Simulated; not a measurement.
Working through a single point from an input written key by key of CH5B2Cl, SMILES BB(C)Cl

Program: the program's Python interface.

The cells in order, each with its output:

```python
import dft as az
```

```python
deck = {
    'crystal': {
        'periodic': [False, False, False],
        'atoms': [
            {'symbol': 'B', 'position_ang': [-0.324, 1.3632, -0.6141]},
            {'symbol': 'B', 'position_ang': [-0.3, -0.2398, -0.4313]},
            {'symbol': 'C', 'position_ang': [0.4609, -0.8581, 0.7853]},
            {'symbol': 'Cl', 'position_ang': [-1.0599, -1.3287, -1.6526]},
            {'symbol': 'H', 'position_ang': [-0.9585, 1.8612, -1.5587]},
            {'symbol': 'H', 'position_ang': [0.1609, 2.1375, 0.1483]},
            {'symbol': 'H', 'position_ang': [0.4623, -1.965, 0.7684]},
            {'symbol': 'H', 'position_ang': [1.5967, -0.5324, 0.7466]},
            {'symbol': 'H', 'position_ang': [0.05, -0.4842, 1.7912]},
        ],
    },
    'basis': {'gaussian': {'orbitals': 'def2-SVP'}},
    'hamiltonian': {'xc': 'b3lyp'},
}
session = az.Session.from_dict(deck)
data = session.plan(threads=1).execute().report
```

```python
print(f'E = {data["free_energy_ev"]:.6f} eV = {data["free_energy_ev"] / 27.211386246:.7f} Ha')
print('converged:', data['converged'], ' doubts:', data['published_state_doubts'] or 'none')
symbols = ['B', 'B', 'C', 'Cl', 'H', 'H', 'H', 'H', 'H']
```

    E = -14988.212848 eV = -550.8066628 Ha
    converged: True  doubts: none

What to keep in mind:
- Total energies depend on the basis set; only differences at equal settings carry meaning.
- The geometry is a force-field or estimated start, not a minimum of this method, and the basis set is short of its limit.
- b3lyp holds the VWN-RPA fit, as in Gaussian; the form of ORCA and Turbomole is b3lyp5.
- Timing: 1.7 s on 1 thread of AMD EPYC 7B13 (Zen 3) (shared host), peak memory 0.2 GiB.
